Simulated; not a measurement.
# C4H10Si: geometry at several levels

Wanted for C4H10Si: geometry at several levels.

Computed with an electronic-structure code (the levels named in each step, unless a step's input says otherwise).

## Step 1: Starting point

Bond lengths (14 of 15 bonds, heavy atoms first): Si1–C2 1.898 Å, C2–C3 1.542 Å, C3–C4 1.534 Å, C2–C5 1.541 Å, C4–C5 1.533 Å, Si1–H6 1.463 Å, Si1–H7 1.465 Å, Si1–H8 1.466 Å, C2–H9 1.092 Å, C3–H10 1.089 Å, C3–H11 1.090 Å, C4–H12 1.089 Å, C4–H13 1.089 Å, C5–H14 1.090 Å. Angles (14 of 30 angles, heavy atoms first): Si1–C2–C3 114.5°, Si1–C2–C5 114.7°, C3–C2–C5 89.0°, C2–C3–C4 89.2°, C3–C4–C5 89.6°, C2–C5–C4 89.4°, Si1–C2–H9 110.3°, C3–C2–H9 113.4°, C5–C2–H9 113.4°, C2–Si1–H6 109.0°, C2–Si1–H7 109.5°, C2–Si1–H8 108.8°, C2–C3–H10 116.5°, C2–C3–H11 113.0°.

As a file:

```xyz
15

Si    1.5934    0.4783    0.2978
C     0.0532   -0.0462   -0.6789
C    -1.2226    0.7518   -0.3406
C    -1.7395   -0.4520    0.4580
C    -0.6372   -1.3211   -0.1575
H     2.0085    1.8092   -0.1454
H     1.2759    0.5204    1.7272
H     2.6602   -0.4984    0.0585
H     0.2747   -0.0786   -1.7480
H    -1.0842    1.6738    0.2227
H    -1.8324    0.9707   -1.2167
H    -1.6199   -0.3227    1.5322
H    -2.7642   -0.7583    0.2531
H    -1.0036   -1.9638   -0.9574
H    -0.0661   -1.9311    0.5413
```

## Step 2: A rough first relaxation, PBE-D4/def2-SVP

This run stands in another session on the same molecule. It ended at:

```xyz
15

Si    1.5816    0.4743    0.3019
C     0.0579   -0.0452   -0.6989
C    -1.2434    0.7540   -0.3643
C    -1.7285   -0.4446    0.4929
C    -0.6520   -1.3373   -0.1785
H     2.0485    1.8476   -0.1075
H     1.2416    0.5095    1.7708
H     2.7123   -0.5020    0.1024
H     0.3411   -0.0606   -1.7730
H    -1.1359    1.7339    0.1469
H    -1.8713    0.9110   -1.2650
H    -1.5309   -0.2928    1.5732
H    -2.7864   -0.7541    0.3766
H    -1.0642   -1.9424   -1.0115
H    -0.0743   -2.0195    0.4803
```

## Step 3: Relaxation, r2SCAN-D4/def2-TZVP

input.yaml reads:

```yaml
crystal:
  periodic: [false, false, false]
  atoms:
    - { symbol: Si, position_ang: [1.58160311, 0.47432375, 0.30191386] }
    - { symbol: C, position_ang: [0.05790957, -0.04522382, -0.69894287] }
    - { symbol: C, position_ang: [-1.2434043, 0.75397837, -0.36428832] }
    - { symbol: C, position_ang: [-1.72852107, -0.44457338, 0.49288516] }
    - { symbol: C, position_ang: [-0.65196737, -1.33725079, -0.17850844] }
    - { symbol: H, position_ang: [2.04847436, 1.84759224, -0.10746485] }
    - { symbol: H, position_ang: [1.24162443, 0.50948504, 1.77076317] }
    - { symbol: H, position_ang: [2.71230173, -0.50197308, 0.10244105] }
    - { symbol: H, position_ang: [0.34107745, -0.06057428, -1.77301743] }
    - { symbol: H, position_ang: [-1.1358706, 1.7338876, 0.14689535] }
    - { symbol: H, position_ang: [-1.87125557, 0.91096025, -1.26496412] }
    - { symbol: H, position_ang: [-1.53093862, -0.29275467, 1.57319497] }
    - { symbol: H, position_ang: [-2.78639615, -0.75407855, 0.37661316] }
    - { symbol: H, position_ang: [-1.06423826, -1.94236825, -1.01151867] }
    - { symbol: H, position_ang: [-0.0743387, -2.01948042, 0.480268] }
basis:
  gaussian: { orbitals: def2-TZVP }
hamiltonian:
  xc: r2scan
  dispersion: d4
relax:
  f_tol: 0.004
  max_steps: 150
```

The run is started by

```bash
$ dft run input.yaml --threads 4 --pin off --max-ram 10240MiB --backend cpu --events-out ev --progress --plain --runs-dir out
```

Output, shortened:

```text
Warning: RAYON_NUM_THREADS=4 ignored (pool sized by the plan → 4); use --threads N
[...]
Functional definition: r2SCAN
[...]
1412 factors; their error is unknown
[...]
mean field -12186.10155266 eV, -447.8309720238 hartree, gradient 6.5e-5 eV, S^2 0.000000; 0 other end points of the search recorded, 0 dependent functions left out
[...]
reference -12186.10156731 eV, -447.8309725624 hartree; 24, 24 occupied and 197, 197 virtual orbitals, 1412 factors
relax step   1: F+E_penalty+E_count = -12186.18538420 eV  Δ(F+E_penalty+E_count) = +0.000e0 eV  max|allowed force component| = 5.239e-1 eV/Å  Δτ_max = 0.0000 Å  (30 SCF iters, accepted)
[...]
relax step   7: F+E_penalty+E_count = -12186.23640649 eV  Δ(F+E_penalty+E_count) = -1.554e-5 eV  max|allowed force component| = 5.927e-3 eV/Å  Δτ_max = 0.0018 Å  (34 SCF iters, accepted)
[...]
relax step   8: F+E_penalty+E_count = -12186.23641029 eV  Δ(F+E_penalty+E_count) = -3.804e-6 eV  max|allowed force component| = 2.340e-3 eV/Å  Δτ_max = 0.0012 Å  (34 SCF iters, accepted)
1412 factors; their error is unknown
mean field -12186.15212239 eV, -447.8328304273 hartree, gradient 1.5e-5 eV, S^2 0.000000; 1 other end points of the search recorded, 0 dependent functions left out
[...]
reference -12186.15213694 eV, -447.8328309619 hartree; 24, 24 occupied and 197, 197 virtual orbitals, 1412 factors
Total energy: -12186.23642484 eV, -447.8359284852 hartree
Atom 0 at     1.546128     0.466115     0.321322 Å, force     0.000027     0.000037     0.001334 eV/Å
Atom 1 at     0.065977    -0.043822    -0.707179 Å, force    -0.001925    -0.000493     0.000454 eV/Å
Atom 2 at    -1.240384     0.744739    -0.384391 Å, force     0.001821    -0.000102     0.000033 eV/Å
Atom 3 at    -1.686776    -0.430870     0.513408 Å, force    -0.001581    -0.000660    -0.002340 eV/Å
Atom 4 at    -0.653408    -1.331329    -0.199818 Å, force     0.001493     0.001069    -0.000024 eV/Å
Atom 5 at     2.013662     1.825133    -0.064434 Å, force    -0.000088     0.000275    -0.000434 eV/Å
Atom 6 at     1.182232     0.491576     1.764834 Å, force     0.000107     0.000055     0.000092 eV/Å
Atom 7 at     2.669177    -0.493484     0.141721 Å, force     0.000130    -0.000323    -0.000369 eV/Å
Atom 8 at     0.357898    -0.055094    -1.762343 Å, force     0.000022    -0.000039    -0.000422 eV/Å
Atom 9 at    -1.148993     1.730015     0.080838 Å, force     0.000398     0.000460    -0.000120 eV/Å
Atom 10 at    -1.872362     0.840929    -1.271108 Å, force     0.000025    -0.000650     0.000789 eV/Å
Atom 11 at    -1.415783    -0.261428     1.557465 Å, force    -0.000134    -0.000114    -0.000769 eV/Å
Atom 12 at    -2.734975    -0.731165     0.469201 Å, force    -0.000576    -0.000043     0.001192 eV/Å
Atom 13 at    -1.101529    -1.885426    -1.028722 Å, force    -0.000343     0.000703     0.000673 eV/Å
Atom 14 at    -0.084804    -2.033940     0.415476 Å, force     0.000625    -0.000173    -0.000089 eV/Å
Dipole moment:    -0.177840    -0.059608    -0.104964 e Å
```

Run time: 35 s. Hardware: 4 threads of AMD EPYC 7R13 (Zen 3), shared host; peak memory 0.34 GiB.

Relaxation path:

| step | E - E(step 1) (eV) | largest force component (eV/Å) |
| --- | --- | --- |
| 1 | 0.0000 | 0.5239 |
| 2 | -0.0439 | 0.1680 |
| 3 | -0.0495 | 0.0267 |
| 4 | -0.0505 | 0.0439 |
| 5 | -0.0509 | 0.0467 |
| 6 | -0.0510 | 0.0130 |
| 7 | -0.0510 | 0.0059 |
| 8 | -0.0510 | 0.0023 |

Step 1 is the start.

Before: Bond lengths (14 of 15 bonds, heavy atoms first): Si1–C2 1.896 Å, C2–C3 1.563 Å, C3–C4 1.551 Å, C2–C5 1.563 Å, C4–C5 1.551 Å, Si1–H6 1.507 Å, Si1–H7 1.508 Å, Si1–H8 1.507 Å, C2–H9 1.111 Å, C3–H10 1.110 Å, C3–H11 1.109 Å, C4–H12 1.109 Å, C4–H13 1.108 Å, C5–H14 1.109 Å. Angles (14 of 30 angles, heavy atoms first): Si1–C2–C3 114.6°, Si1–C2–C5 114.6°, C3–C2–C5 88.5°, C2–C3–C4 89.1°, C3–C4–C5 89.3°, C2–C5–C4 89.1°, Si1–C2–H9 108.0°, C3–C2–H9 115.2°, C5–C2–H9 115.2°, C2–Si1–H6 110.8°, C2–Si1–H7 109.8°, C2–Si1–H8 110.8°, C2–C3–H10 118.0°, C2–C3–H11 111.7°.

After: Bond lengths (14 of 15 bonds, heavy atoms first): Si1–C2 1.873 Å, C2–C3 1.560 Å, C3–C4 1.545 Å, C2–C5 1.560 Å, C4–C5 1.545 Å, Si1–H6 1.488 Å, Si1–H7 1.489 Å, Si1–H8 1.488 Å, C2–H9 1.095 Å, C3–H10 1.093 Å, C3–H11 1.093 Å, C4–H12 1.092 Å, C4–H13 1.091 Å, C5–H14 1.093 Å. Angles (14 of 30 angles, heavy atoms first): Si1–C2–C3 114.2°, Si1–C2–C5 114.2°, C3–C2–C5 87.9°, C2–C3–C4 88.7°, C3–C4–C5 89.0°, C2–C5–C4 88.7°, Si1–C2–H9 108.7°, C3–C2–H9 115.3°, C5–C2–H9 115.3°, C2–Si1–H6 110.8°, C2–Si1–H7 110.1°, C2–Si1–H8 110.8°, C2–C3–H10 118.3°, C2–C3–H11 111.2°.

## Step 4: Relaxation, B3LYP-D4/def2-TZVP

Changes to input.yaml since step 3:

```diff
@@ -21,3 +21,3 @@
 hamiltonian:
-  xc: r2scan
+  xc: { name: B3LYP }
   dispersion: d4
```

The run is started by

```bash
$ dft run input.yaml --threads 4 --pin off --max-ram 10240MiB --backend cpu --events-out ev --progress --plain --runs-dir out
```

Output, shortened:

```text
Warning: RAYON_NUM_THREADS=4 ignored (pool sized by the plan → 4); use --threads N
[...]
Functional definition: B3LYP
[...]
1421 factors; their error is unknown
[...]
mean field -12190.44687378 eV, -447.9906596296 hartree, gradient 1.0e-5 eV, S^2 0.000000; 0 other end points of the search recorded, 0 dependent functions left out
[...]
reference -12190.44718831 eV, -447.9906711885 hartree; 24, 24 occupied and 197, 197 virtual orbitals, 1421 factors
relax step   1: F+E_penalty+E_count = -12190.97467697 eV  Δ(F+E_penalty+E_count) = +0.000e0 eV  max|allowed force component| = 5.687e-1 eV/Å  Δτ_max = 0.0000 Å  (29 SCF iters, accepted)
[...]
relax step   4: F+E_penalty+E_count = -12191.03104733 eV  Δ(F+E_penalty+E_count) = -6.141e-5 eV  max|allowed force component| = 1.830e-2 eV/Å  Δτ_max = 0.0019 Å  (32 SCF iters, accepted)
[...]
Atom 5 at     2.028581     1.823280    -0.100494 Å, force    -0.000584     0.000216     0.000029 eV/Å
Atom 6 at     1.232794     0.504847     1.749291 Å, force    -0.000084    -0.000128    -0.000323 eV/Å
Atom 7 at     2.682438    -0.490332     0.105660 Å, force    -0.000435    -0.000438     0.000089 eV/Å
Atom 8 at     0.337242    -0.059863    -1.751162 Å, force     0.000063    -0.000121    -0.001105 eV/Å
Atom 9 at    -1.136296     1.715603     0.136223 Å, force     0.000512    -0.001368     0.000650 eV/Å
Atom 10 at    -1.856168     0.897400    -1.253519 Å, force    -0.000976    -0.001636    -0.001051 eV/Å
Atom 11 at    -1.513113    -0.289424     1.553315 Å, force     0.000847     0.000397     0.001264 eV/Å
Atom 12 at    -2.760359    -0.745769     0.386247 Å, force    -0.000179    -0.000194    -0.001701 eV/Å
Atom 13 at    -1.059143    -1.921419    -1.003060 Å, force    -0.001695     0.000689    -0.001204 eV/Å
Atom 14 at    -0.083988    -2.006276     0.466944 Å, force    -0.000180     0.001632     0.000339 eV/Å
Dipole moment:    -0.168450    -0.056495    -0.099676 e Å
```

It took 25 s on 4 threads of AMD EPYC 7R13 (Zen 3), shared host; peak memory 0.65 GiB.

Relaxation path:

```
step  energy from step 1 (eV)  largest force component (eV/Å)
   1                   0.0000                          0.5687
   2                  -0.0513                          0.1902
   3                  -0.0563                          0.0480
   4                  -0.0564                          0.0183
   5                  -0.0564                          0.0036
```

Step 1 is the start.

Before: Bond lengths (14 of 15 bonds, heavy atoms first): Si1–C2 1.896 Å, C2–C3 1.563 Å, C3–C4 1.551 Å, C2–C5 1.563 Å, C4–C5 1.551 Å, Si1–H6 1.507 Å, Si1–H7 1.508 Å, Si1–H8 1.507 Å, C2–H9 1.111 Å, C3–H10 1.110 Å, C3–H11 1.109 Å, C4–H12 1.109 Å, C4–H13 1.108 Å, C5–H14 1.109 Å. Angles (14 of 30 angles, heavy atoms first): Si1–C2–C3 114.6°, Si1–C2–C5 114.6°, C3–C2–C5 88.5°, C2–C3–C4 89.1°, C3–C4–C5 89.3°, C2–C5–C4 89.1°, Si1–C2–H9 108.0°, C3–C2–H9 115.2°, C5–C2–H9 115.2°, C2–Si1–H6 110.8°, C2–Si1–H7 109.8°, C2–Si1–H8 110.8°, C2–C3–H10 118.0°, C2–C3–H11 111.7°.

After: Bond lengths (14 of 15 bonds, heavy atoms first): Si1–C2 1.876 Å, C2–C3 1.561 Å, C3–C4 1.548 Å, C2–C5 1.561 Å, C4–C5 1.548 Å, Si1–H6 1.485 Å, Si1–H7 1.485 Å, Si1–H8 1.485 Å, C2–H9 1.092 Å, C3–H10 1.091 Å, C3–H11 1.091 Å, C4–H12 1.090 Å, C4–H13 1.090 Å, C5–H14 1.091 Å. Angles (14 of 30 angles, heavy atoms first): Si1–C2–C3 114.7°, Si1–C2–C5 114.7°, C3–C2–C5 88.3°, C2–C3–C4 89.0°, C3–C4–C5 89.3°, C2–C5–C4 89.0°, Si1–C2–H9 108.5°, C3–C2–H9 114.8°, C5–C2–H9 114.8°, C2–Si1–H6 110.7°, C2–Si1–H7 110.0°, C2–Si1–H8 110.7°, C2–C3–H10 117.9°, C2–C3–H11 111.7°.

## Step 5: Geometries side by side

```csv
level,Si1–C2 (Å),C2–C3 (Å),C2–C5 (Å),rotational constants (MHz),dipole (D),CPU time
r2SCAN-D4/def2-TZVP,1.8732,1.5597,1.5597,"7443.1, 2680.8, 2447.9",1.03,1.9 min
B3LYP-D4/def2-TZVP,1.8757,1.5614,1.5614,"7522.5, 2644.8, 2401.5",0.98,79 s
```

Constants are for the commonest isotopes at the equilibrium geometry; times are CPU times of the relaxations.

## Step 6: Summary of results

| quantity | value |
| --- | --- |
| Si1–C2 at B3LYP-D4/def2-TZVP | 1.876 Å |
| C2–C3 at B3LYP-D4/def2-TZVP | 1.561 Å |
| C2–C5 at B3LYP-D4/def2-TZVP | 1.561 Å |

In words: The Si–C distance spreads over 0.003 Å, from r2SCAN-D4/def2-TZVP (shortest) to B3LYP-D4/def2-TZVP.
